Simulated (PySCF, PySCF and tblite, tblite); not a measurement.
# C₅H₃N₃O: telling isomers apart by computed NMR, part 3 of 4

PySCF and tblite. Atoms count from 0. The steps go on from the part before.

## 17. Shieldings, isomer D, conformer 2: WP04/pcSseg-1 in tetrahydrofuran

What the job is given:

```
{"job": {"xc": "WP04", "basis": "pcSseg-1", "solvent": "tetrahydrofuran", "kind": "nmr", "pop": false}, "charge": 0, "multiplicity": 1}
C      3.709726     0.301687     0.904766
C      2.589845     0.193935     0.488683
C      1.262917     0.077266     0.033285
N      0.941480    -0.220025    -1.201528
O     -0.413293    -0.219437    -1.227305
C     -0.819622     0.066231     0.034126
N     -2.129148     0.028783     0.366435
C     -3.050927     0.535532    -0.321442
N      0.178689     0.249573     0.845036
H      4.693994     0.391441     1.257303
H     -2.896238     1.141402    -1.215176
H     -4.066226     0.373099     0.009790
```

The program printed:

```text
coarse grid: 11568 points
cycle   1  E = -440.8114292097  dE =  1.829e+00  |g| = 8.893e-01  |ddm| = 3.718e+00
cycle   2  E = -440.6021440983  dE =  2.093e-01  |g| = 1.370e+00  |ddm| = 1.562e+00
cycle   3  E = -440.9545298041  dE = -3.524e-01  |g| = 2.131e-01  |ddm| = 9.412e-01
cycle   4  E = -440.9621521872  dE = -7.622e-03  |g| = 1.082e-01  |ddm| = 2.122e-01
cycle   5  E = -440.9644490590  dE = -2.297e-03  |g| = 3.421e-02  |ddm| = 9.230e-02
cycle   6  E = -440.9646895033  dE = -2.404e-04  |g| = 1.093e-02  |ddm| = 3.179e-02
cycle   7  E = -440.9647166730  dE = -2.717e-05  |g| = 3.970e-03  |ddm| = 1.071e-02
cycle   8  E = -440.9647198075  dE = -3.135e-06  |g| = 1.528e-03  |ddm| = 3.281e-03
final grid: 116344 points
cycle   9  E = -441.0562988697  dE = -4.452e-05  |g| = 9.064e-03  |ddm| = 6.940e-02
cycle  10  E = -441.0562574001  dE =  4.147e-05  |g| = 1.748e-02  |ddm| = 1.591e-02
cycle  11  E = -441.0563137074  dE = -5.631e-05  |g| = 2.464e-03  |ddm| = 1.061e-02
cycle  12  E = -441.0563149567  dE = -1.249e-06  |g| = 7.818e-04  |ddm| = 2.146e-03
cycle  13  E = -441.0563150911  dE = -1.344e-07  |g| = 2.621e-04  |ddm| = 6.950e-04
cycle  14  E = -441.0563151056  dE = -1.449e-08  |g| = 8.644e-05  |ddm| = 2.157e-04
cycle  15  E = -441.0563151073  dE = -1.687e-09  |g| = 2.318e-05  |ddm| = 8.036e-05
cycle  16  E = -441.0563151074  dE = -8.458e-11  |g| = 1.122e-05  |ddm| = 2.255e-05
converged SCF energy = -441.0563151074

GIAO shielding tensors (ppm)
atom      isotropic    diamagn.    paramagn.     s11        s22        s33       span
  0 C       83.629     256.234    -172.604     15.185     24.037    211.666    196.481
  1 C      106.183     239.768    -133.586     12.253     13.905    292.390    280.137
  2 C       10.735     257.015    -246.280    -84.151     31.181     85.177    169.328
  3 N     -149.530     324.098    -473.628   -361.065   -125.833     38.308    399.373
  4 O      -60.802     404.261    -465.063   -153.756   -106.901     78.250    232.007
  5 C      -10.687     255.925    -266.612    -79.193     -8.408     55.538    134.731
  6 N      -86.883     330.219    -417.102   -356.526   -102.278    198.154    554.680
  7 C       -0.597     253.266    -253.864    -90.609    -39.106    127.923    218.531
  8 N      -18.769     331.502    -350.271   -175.789    -67.283    186.766    362.555
  9 H       28.570      32.976      -4.406     24.435     24.897     36.377     11.941
 10 H       23.740      29.958      -6.218     20.783     23.235     27.202      6.419
 11 H       23.914      26.758      -2.845     22.795     23.335     25.611      2.815
```

Run time: 17 s. Hardware: 1 thread of Arm Neoverse V2, shared host.

Key values: HOMO -9.00 eV, LUMO -4.37 eV; dipole 2.96 D.

## 18. Single-point energy, isomer D, conformer 2: B3LYP/def2-SVP in tetrahydrofuran

The job, as its differences from that of step 17:

```diff
@@ -1,2 +1,2 @@
-{"job": {"xc": "WP04", "basis": "pcSseg-1", "solvent": "tetrahydrofuran", "kind": "nmr", "pop": false}, "charge": 0, "multiplicity": 1}
+{"job": {"xc": "B3LYP", "basis": "def2-SVP", "solvent": "tetrahydrofuran", "kind": "sp"}, "charge": 0, "multiplicity": 1}
 C      3.709726     0.301687     0.904766
```

The program printed:

```text
coarse grid: 11568 points
cycle   1  E = -431.1882527308  dE =  1.850e+00  |g| = 6.291e-01  |ddm| = 4.561e+00
cycle   2  E = -431.1167029911  dE =  7.155e-02  |g| = 8.728e-01  |ddm| = 1.415e+00
cycle   3  E = -431.2692149610  dE = -1.525e-01  |g| = 1.100e-01  |ddm| = 7.726e-01
cycle   4  E = -431.2710116213  dE = -1.797e-03  |g| = 6.278e-02  |ddm| = 1.406e-01
cycle   5  E = -431.2718542342  dE = -8.426e-04  |g| = 1.949e-02  |ddm| = 5.948e-02
cycle   6  E = -431.2719394272  dE = -8.519e-05  |g| = 5.535e-03  |ddm| = 2.166e-02
cycle   7  E = -431.2719470906  dE = -7.663e-06  |g| = 1.444e-03  |ddm| = 6.179e-03
final grid: 116344 points
cycle   8  E = -431.3493023049  dE = -2.791e-05  |g| = 6.207e-03  |ddm| = 2.917e-02
cycle   9  E = -431.3492874578  dE =  1.485e-05  |g| = 1.075e-02  |ddm| = 1.294e-02
cycle  10  E = -431.3493102571  dE = -2.280e-05  |g| = 1.157e-03  |ddm| = 8.238e-03
cycle  11  E = -431.3493105449  dE = -2.878e-07  |g| = 2.717e-04  |ddm| = 1.128e-03
cycle  12  E = -431.3493105583  dE = -1.339e-08  |g| = 1.384e-04  |ddm| = 3.819e-04
cycle  13  E = -431.3493105623  dE = -4.019e-09  |g| = 4.243e-05  |ddm| = 1.572e-04
cycle  14  E = -431.3493105627  dE = -4.316e-10  |g| = 6.997e-06  |ddm| = 5.108e-05
converged SCF energy = -431.3493105627
```

Wall time 6.5 s (1 thread of Arm Neoverse V2, shared host).

This run: HOMO -7.39 eV, LUMO -2.17 eV; dipole 2.86 D.

## 19. Averages, isomer D: properties at WP04/pcSseg-1 in tetrahydrofuran

What the job is given:

```
{"job": {"study": "conf", "smiles": "C#Cc1noc(N=C)n1", "search": {"seed": 9775, "n_embed": 90, "ff_keep": 18, "window": 2.5, "nmax": 4, "temps": [250, 298.15, 350], "t_ref": 298.15, "order": 0.001}, "level": {"nmr": {"xc": "WP04", "basis": "pcSseg-1", "solvent": "tetrahydrofuran"}, "sp": {"xc": "B3LYP", "basis": "def2-SVP", "solvent": "tetrahydrofuran"}}, "kind": "conf"}, "charge": 0, "multiplicity": 1}
C     -3.564616     0.702380     0.017439
C     -2.480324     0.190171    -0.012908
C     -1.188144    -0.367093    -0.044801
N     -0.947601    -1.649966    -0.153195
O      0.403138    -1.762030    -0.155490
C      0.888800    -0.516554    -0.026122
N      2.226452    -0.320174    -0.120522
C      2.867049     0.486051     0.600277
N     -0.051235     0.384144     0.047502
H     -4.520886     1.133526     0.041627
H      2.438856     1.035357     1.438284
H      3.914511     0.627421     0.377412
```

The program printed:

```text
conformer  sym    E(xTB)   E(DFT)   G(298.15 K)  weight  dipole/D
    1     C1      0.000    0.000    0.000   0.7413    3.739
    2     C1      0.242    0.635    0.624   0.2586    2.858

mean shielding (ppm) by class
class atoms           250 K   298.15 K      350 K
  0 C  0             83.315     83.328     83.339
  1 C  1            106.388     106.38    106.373
  2 C  2             10.834      10.83     10.826
  3 N  3            -154.15   -153.956   -153.795
  4 O  4            -62.482    -62.411    -62.353
  5 C  5            -12.414    -12.341    -12.281
  6 N  6            -88.011    -87.963    -87.924
  7 C  7              0.521      0.474      0.435
  8 N  8            -12.696    -12.951    -13.163
  9 H  9             28.563     28.563     28.563
 10 H  10            23.739     23.739     23.739
 11 H  11            24.026     24.021     24.017
```

The search (ETKDG, MMFF94s, GFN2-xTB) embedded 90 structures, kept 2 distinct ones after the force field and 2 after xTB; 2 were carried on (window 2.5 kcal/mol at the search's own energies). Energies: B3LYP/def2-SVP in tetrahydrofuran with D3(BJ).

The conformers at 298 K:

```
no.  group  mirror pair  ΔE xTB  ΔE DFT    ΔG  weight (%)  μ (D)  O4–C5–N6–C7 (°)     A, B, C (GHz)
  1     C1          yes    0.00    0.00  0.00        74.1   3.74             -141  5.13, 1.05, 0.88
  2     C1          yes    0.24    0.64  0.62        25.9   2.86              -46  7.02, 0.97, 0.87
```

Energies in kcal/mol. ΔG holds xTB vibrations and rotation, symmetry numbers and mirror pairs.

Weights (%) by temperature:

```
no.  250 K  298 K  350 K
  1   77.4   74.1   71.4
  2   22.6   25.9   28.6
```

Other ways of weighting, at the same temperature:

```csv
scheme,1,2,mean μ (D)
DFT free energy,74,26,3.51
"DFT energy, symmetry counted",74,26,3.51
DFT energy alone,74,26,3.51
"xTB energy, symmetry counted",60,40,3.39
xTB free energy,60,40,3.38
lowest conformer only,100,0,3.74
equal weights,50,50,3.30
conformers found from three starts alone,100,0,3.74
```

Shifts against references run at the same level (1H TMS 31.98, 13C TMS 175.8 ppm of shielding), by class of atoms, at 298 K:

```csv
atoms,environment,no. 1,no. 2,average
C5,aromatic carbon bearing nitrogen,188.7,186.5,188.1
C7,C=N carbon,174.9,176.4,175.3
C2,substituted aromatic carbon next to a ring nitrogen,164.9,165.1,165.0
C0,terminal alkyne carbon,92.6,92.2,92.5
C1,alkyne carbon,69.3,69.6,69.4
H10,hydrogen on a C=N carbon,8.24,8.24,8.24
H11,hydrogen on a C=N carbon,7.92,8.07,7.96
H9,hydrogen on a terminal alkyne carbon,3.42,3.41,3.42
N3,pyridine-type nitrogen of an azole,-155.5 (σ),-149.5 (σ),-154.0 (σ)
N6,imine nitrogen,-88.3 (σ),-86.9 (σ),-88.0 (σ)
N8,pyridine-type nitrogen of an azole,-10.9 (σ),-18.8 (σ),-13.0 (σ)
O4,aromatic ring oxygen,-63.0 (σ),-60.8 (σ),-62.4 (σ)
```

Effective distances for nuclear Overhauser effects, ⟨r⁻⁶⟩^(−1/6) over all pairs of two classes (Å): H10···H11 1.86.

## 20. GFN2-xTB relaxation, isomer E, conformer 1

What the job is given:

```
{"job": {"xc": "GFN2-xTB", "basis": "xTB", "kind": "relax"}, "charge": 0, "multiplicity": 1}
O      3.993000     0.432600     0.479800
C      3.365500    -0.316700    -0.267200
C      1.943300    -0.280400    -0.311300
C      0.734400    -0.229100    -0.368000
C     -0.680100    -0.191500    -0.405400
N     -1.438200    -0.956300    -1.171500
N     -2.747400    -0.606100    -0.943600
C     -2.748900     0.361700    -0.047100
N     -1.471000     0.649400     0.309000
H      3.852900    -1.065700    -0.903700
H     -3.628400     0.854900     0.347300
H     -1.174100     1.346400     0.971600
```

The program printed:

```text
step      E/eV     max force
  0    -679.14482    2.118
  1    -679.20777    2.256
  2    -679.24461    0.699
  3    -679.25056    0.905
  4    -679.25819    0.376
  5    -679.26265    0.151
  6    -679.26397    0.118
  7    -679.26486    0.099
  8    -679.26580    0.085
  9    -679.26646    0.066
 10    -679.26678    0.042
 11    -679.26694    0.034
 12    -679.26694    0.034
 13    -679.26699    0.040
 14    -679.26713    0.043
 15    -679.26719    0.078
 16    -679.26726    0.028
 17    -679.26739    0.058
 18    -679.26749    0.061
 19    -679.26758    0.030
 20    -679.26766    0.027
 21    -679.26776    0.050
 22    -679.26784    0.049
 23    -679.26789    0.025
 24    -679.26792    0.017
 25    -679.26794    0.022
 26    -679.26795    0.014
 27    -679.26796    0.005
 28    -679.26796    0.006
 29    -679.26796    0.008
 30    -679.26796    0.006
 31    -679.26797    0.003
```

The energy fell by 0.123 eV, and the atoms moved 0.03 Å (root mean square).

## 21. Shieldings, isomer E, conformer 1: WP04/pcSseg-1 in tetrahydrofuran

What the job is given:

```
{"job": {"xc": "WP04", "basis": "pcSseg-1", "solvent": "tetrahydrofuran", "kind": "nmr", "pop": false}, "charge": 0, "multiplicity": 1}
O      4.014881     0.419732     0.464964
C      3.344331    -0.293212    -0.234747
C      1.922734    -0.269454    -0.309303
C      0.714252    -0.233836    -0.359421
C     -0.680791    -0.201578    -0.424948
N     -1.458170    -0.952535    -1.171951
N     -2.717906    -0.606091    -0.938402
C     -2.725880     0.351465    -0.054432
N     -1.458136     0.658024     0.315555
H      3.789365    -1.055578    -0.903803
H     -3.601078     0.832535     0.330246
H     -1.142405     1.349845     0.976054
```

The program printed:

```text
coarse grid: 11568 points
cycle   1  E = -440.7888195447  dE =  1.926e+00  |g| = 1.117e+00  |ddm| = 3.864e+00
cycle   2  E = -439.8708525156  dE =  9.180e-01  |g| = 2.303e+00  |ddm| = 4.078e+00
cycle   3  E = -440.9990425056  dE = -1.128e+00  |g| = 3.199e-01  |ddm| = 3.238e+00
cycle   4  E = -441.0193686957  dE = -2.033e-02  |g| = 1.482e-01  |ddm| = 4.231e-01
cycle   5  E = -441.0230966150  dE = -3.728e-03  |g| = 7.550e-02  |ddm| = 1.555e-01
cycle   6  E = -441.0243105497  dE = -1.214e-03  |g| = 2.791e-02  |ddm| = 7.796e-02
cycle   7  E = -441.0244895035  dE = -1.790e-04  |g| = 7.589e-03  |ddm| = 2.545e-02
cycle   8  E = -441.0244992084  dE = -9.705e-06  |g| = 3.311e-03  |ddm| = 7.640e-03
cycle   9  E = -441.0245016848  dE = -2.476e-06  |g| = 9.430e-04  |ddm| = 3.018e-03
final grid: 116344 points
cycle  10  E = -441.1139481951  dE = -3.546e-05  |g| = 9.825e-03  |ddm| = 8.479e-02
cycle  11  E = -441.1138850428  dE =  6.315e-05  |g| = 2.080e-02  |ddm| = 2.478e-02
cycle  12  E = -441.1139667236  dE = -8.168e-05  |g| = 2.209e-03  |ddm| = 1.723e-02
cycle  13  E = -441.1139676422  dE = -9.186e-07  |g| = 4.746e-04  |ddm| = 2.199e-03
cycle  14  E = -441.1139676882  dE = -4.601e-08  |g| = 1.753e-04  |ddm| = 5.570e-04
cycle  15  E = -441.1139676946  dE = -6.411e-09  |g| = 5.353e-05  |ddm| = 1.936e-04
cycle  16  E = -441.1139676950  dE = -4.597e-10  |g| = 2.715e-05  |ddm| = 7.137e-05
converged SCF energy = -441.1139676950

GIAO shielding tensors (ppm)
atom      isotropic    diamagn.    paramagn.     s11        s22        s33       span
  0 O     -323.184     402.531    -725.715   -930.305   -437.516    398.270   1328.575
  1 C       -6.284     252.683    -258.967    -96.671    -14.537     92.357    189.028
  2 C       76.200     258.989    -182.788     -4.698     21.572    211.727    216.425
  3 C       87.186     243.935    -156.750     24.068     31.592    205.897    181.829
  4 C       31.382     256.870    -225.488    -54.355     48.345    100.155    154.510
  5 N     -137.950     331.217    -469.167   -424.044   -159.162    169.357    593.401
  6 N     -111.195     328.302    -439.497   -360.526   -143.600    170.541    531.067
  7 C       25.394     249.675    -224.281    -53.780     23.641    106.320    160.100
  8 N       49.853     329.251    -279.397    -64.300     65.374    148.486    212.786
  9 H       22.581      26.115      -3.534     19.950     22.106     25.688      5.738
 10 H       23.574      27.785      -4.211     20.833     23.743     26.144      5.311
 11 H       21.862      32.460     -10.597     17.473     22.774     25.340      7.867
```

Wall time 16 s (1 thread of Arm Neoverse V2, shared host).

This run: HOMO -8.96 eV, LUMO -4.80 eV; dipole 4.67 D.

## 22. Single-point energy, isomer E, conformer 1: B3LYP/def2-SVP in tetrahydrofuran

The job, as its differences from that of step 21:

```diff
@@ -1,2 +1,2 @@
-{"job": {"xc": "WP04", "basis": "pcSseg-1", "solvent": "tetrahydrofuran", "kind": "nmr", "pop": false}, "charge": 0, "multiplicity": 1}
+{"job": {"xc": "B3LYP", "basis": "def2-SVP", "solvent": "tetrahydrofuran", "kind": "sp"}, "charge": 0, "multiplicity": 1}
 O      4.014881     0.419732     0.464964
```

The program printed:

```text
coarse grid: 11568 points
cycle   1  E = -431.1803472890  dE =  1.931e+00  |g| = 8.372e-01  |ddm| = 4.716e+00
cycle   2  E = -430.7074541934  dE =  4.729e-01  |g| = 1.711e+00  |ddm| = 4.686e+00
cycle   3  E = -431.3223853747  dE = -6.149e-01  |g| = 1.457e-01  |ddm| = 3.667e+00
cycle   4  E = -431.3263907199  dE = -4.005e-03  |g| = 8.038e-02  |ddm| = 2.508e-01
cycle   5  E = -431.3278336694  dE = -1.443e-03  |g| = 2.625e-02  |ddm| = 9.601e-02
cycle   6  E = -431.3279707132  dE = -1.370e-04  |g| = 1.050e-02  |ddm| = 3.363e-02
cycle   7  E = -431.3279968720  dE = -2.616e-05  |g| = 2.369e-03  |ddm| = 1.199e-02
cycle   8  E = -431.3279976850  dE = -8.130e-07  |g| = 1.319e-03  |ddm| = 3.324e-03
final grid: 116344 points
cycle   9  E = -431.4038498523  dE = -2.599e-05  |g| = 5.639e-03  |ddm| = 2.838e-02
cycle  10  E = -431.4038302376  dE =  1.961e-05  |g| = 1.093e-02  |ddm| = 1.697e-02
cycle  11  E = -431.4038570163  dE = -2.678e-05  |g| = 1.283e-03  |ddm| = 1.308e-02
cycle  12  E = -431.4038573672  dE = -3.508e-07  |g| = 3.374e-04  |ddm| = 1.673e-03
cycle  13  E = -431.4038573903  dE = -2.309e-08  |g| = 1.443e-04  |ddm| = 4.194e-04
cycle  14  E = -431.4038573941  dE = -3.805e-09  |g| = 6.395e-05  |ddm| = 1.861e-04
cycle  15  E = -431.4038573950  dE = -9.283e-10  |g| = 9.500e-06  |ddm| = 6.063e-05
converged SCF energy = -431.4038573950
```

Wall time 6.5 s (1 thread of Arm Neoverse V2, shared host).

This run: HOMO -7.35 eV, LUMO -2.60 eV; dipole 4.70 D.

## 23. Averages, isomer E: properties at WP04/pcSseg-1 in tetrahydrofuran

What the job is given:

```
{"job": {"study": "conf", "smiles": "O=CC#Cc1nnc[nH]1", "search": {"seed": 9775, "n_embed": 90, "ff_keep": 18, "window": 2.5, "nmax": 4, "temps": [250, 298.15, 350], "t_ref": 298.15, "order": 0.001}, "level": {"nmr": {"xc": "WP04", "basis": "pcSseg-1", "solvent": "tetrahydrofuran"}, "sp": {"xc": "B3LYP", "basis": "def2-SVP", "solvent": "tetrahydrofuran"}}, "kind": "conf"}, "charge": 0, "multiplicity": 1}
O      4.014881     0.419732     0.464964
C      3.344331    -0.293212    -0.234747
C      1.922734    -0.269454    -0.309303
C      0.714252    -0.233836    -0.359421
C     -0.680791    -0.201578    -0.424948
N     -1.458170    -0.952535    -1.171951
N     -2.717906    -0.606091    -0.938402
C     -2.725880     0.351465    -0.054432
N     -1.458136     0.658024     0.315555
H      3.789365    -1.055578    -0.903803
H     -3.601078     0.832535     0.330246
H     -1.142405     1.349845     0.976054
```

The program printed:

```text
conformer  sym    E(xTB)   E(DFT)   G(298.15 K)  weight  dipole/D
    1     Cs      0.000    0.000    0.000   1.0000    4.696

mean shielding (ppm) by class
class atoms           250 K   298.15 K      350 K
  0 O  0           -323.184   -323.184   -323.184
  1 C  1             -6.284     -6.284     -6.284
  2 C  2               76.2       76.2       76.2
  3 C  3             87.186     87.186     87.186
  4 C  4             31.382     31.382     31.382
  5 N  5            -137.95    -137.95    -137.95
  6 N  6           -111.195   -111.195   -111.195
  7 C  7             25.394     25.394     25.394
  8 N  8             49.853     49.853     49.853
  9 H  9             22.581     22.581     22.581
 10 H  10            23.574     23.574     23.574
 11 H  11            21.863     21.863     21.863
```

The search (ETKDG, MMFF94s, GFN2-xTB) embedded 90 structures, kept 1 distinct ones after the force field and 1 after xTB; 1 was carried on (window 2.5 kcal/mol at the search's own energies). Energies: B3LYP/def2-SVP in tetrahydrofuran with D3(BJ).

Conformer by conformer (298 K):

| no. | group | mirror pair | ΔE xTB | ΔE DFT | ΔG | weight (%) | μ (D) | A, B, C (GHz) |
| --- | --- | --- | --- | --- | --- | --- | --- | --- |
| 1 | Cs | no | 0.00 | 0.00 | 0.00 | 100.0 | 4.70 | 8.31, 0.69, 0.64 |

Energies in kcal/mol. ΔG holds xTB vibrations and rotation, symmetry numbers and mirror pairs.

Shifts against references run at the same level (1H TMS 31.98, 13C TMS 175.8 ppm of shielding), by class of atoms, at 298 K:

```csv
atoms,environment,average
C1,aldehyde carbonyl carbon,182.1
C7,aromatic CH between two ring heteroatoms,150.4
C4,substituted aromatic carbon next to a ring nitrogen,144.4
C2,alkyne carbon,99.6
C3,alkyne carbon,88.6
H11,hydrogen on a pyrrole-type ring nitrogen,10.12
H9,hydrogen on an aldehyde carbonyl carbon,9.40
H10,hydrogen on an aromatic CH between two ring heteroatoms,8.41
O0,aldehyde oxygen,-323.2 (σ)
N5,pyridine-type nitrogen of an azole,-137.9 (σ)
N6,pyridine-type nitrogen of an azole,-111.2 (σ)
N8,pyrrole-type ring nitrogen,49.9 (σ)
```

Effective distances for nuclear Overhauser effects, ⟨r⁻⁶⟩^(−1/6) over all pairs of two classes (Å): H10···H11 2.59.

## 24. Shieldings, isomer A, conformer 1: wB97X-D/6-31G*

What the job is given:

```
{"job": {"xc": "wB97X-D", "basis": "6-31G*", "kind": "nmr", "pop": false}, "charge": 0, "multiplicity": 1}
C      0.560627    -1.611110     0.373880
O      0.848221    -0.466184    -0.416631
C     -0.029278     0.615095    -0.286611
C      0.433551     1.698308    -1.181547
N      0.767090     2.554555    -1.864327
C     -0.066801     1.143589     1.100630
N     -0.105705     1.552469     2.170242
C     -1.419163     0.259038    -0.669478
N     -2.495032    -0.010316    -0.957056
H      1.340144    -2.337016     0.142027
H     -0.420247    -2.029564     0.120062
H      0.587793    -1.369550     1.442782
```

The program printed:

```text
coarse grid: 11568 points
cycle   1  E = -431.2858742622  dE =  1.761e+00  |g| = 1.163e+00  |ddm| = 4.119e+00
cycle   2  E = -430.6052920445  dE =  6.806e-01  |g| = 2.195e+00  |ddm| = 2.719e+00
cycle   3  E = -431.5964510581  dE = -9.912e-01  |g| = 1.427e-01  |ddm| = 1.786e+00
cycle   4  E = -431.5984887495  dE = -2.038e-03  |g| = 1.061e-01  |ddm| = 1.623e-01
cycle   5  E = -431.6006560290  dE = -2.167e-03  |g| = 1.319e-02  |ddm| = 9.333e-02
cycle   6  E = -431.6006966845  dE = -4.066e-05  |g| = 4.228e-03  |ddm| = 1.864e-02
cycle   7  E = -431.6007020134  dE = -5.329e-06  |g| = 1.528e-03  |ddm| = 8.268e-03
final grid: 116344 points
cycle   8  E = -431.5272990842  dE = -1.248e-04  |g| = 7.344e-03  |ddm| = 5.425e-02
cycle   9  E = -431.5272868416  dE =  1.224e-05  |g| = 1.097e-02  |ddm| = 1.507e-02
cycle  10  E = -431.5273112667  dE = -2.443e-05  |g| = 1.664e-03  |ddm| = 8.007e-03
cycle  11  E = -431.5273118061  dE = -5.394e-07  |g| = 6.925e-04  |ddm| = 1.874e-03
cycle  12  E = -431.5273119057  dE = -9.963e-08  |g| = 2.665e-04  |ddm| = 7.239e-04
cycle  13  E = -431.5273119208  dE = -1.512e-08  |g| = 6.071e-05  |ddm| = 2.714e-04
cycle  14  E = -431.5273119217  dE = -8.804e-10  |g| = 3.025e-05  |ddm| = 9.637e-05
converged SCF energy = -431.5273119217

GIAO shielding tensors (ppm)
atom      isotropic    diamagn.    paramagn.     s11        s22        s33       span
  0 C      143.003     246.836    -103.833    116.375    119.608    193.026     76.651
  1 O      296.635     388.869     -92.234    270.728    273.768    345.408     74.680
  2 C      139.512     238.260     -98.747    120.412    124.857    173.267     52.855
  3 C       95.970     257.565    -161.596     -5.967     -0.140    294.016    299.983
  4 N       -9.716     337.969    -347.686   -162.561   -154.583    287.995    450.556
  5 C       96.225     260.820    -164.595     -4.776      0.310    293.140    297.916
  6 N      -12.554     338.046    -350.600   -173.459   -149.732    285.528    458.987
  7 C       96.228     260.814    -164.586     -4.761      0.306    293.139    297.899
  8 N      -12.544     338.045    -350.589   -173.424   -149.724    285.517    458.942
  9 H       28.424      28.421       0.004     24.447     26.389     34.437      9.990
 10 H       28.747      29.370      -0.623     25.017     27.457     33.767      8.750
 11 H       28.746      29.371      -0.625     25.017     27.456     33.766      8.749
```

Run time: 16 s. Hardware: 1 thread of Arm Neoverse V2, shared host.

In short: HOMO -11.60 eV, LUMO -0.12 eV; dipole 3.68 D.

(Part 3 of 4 ends here.)
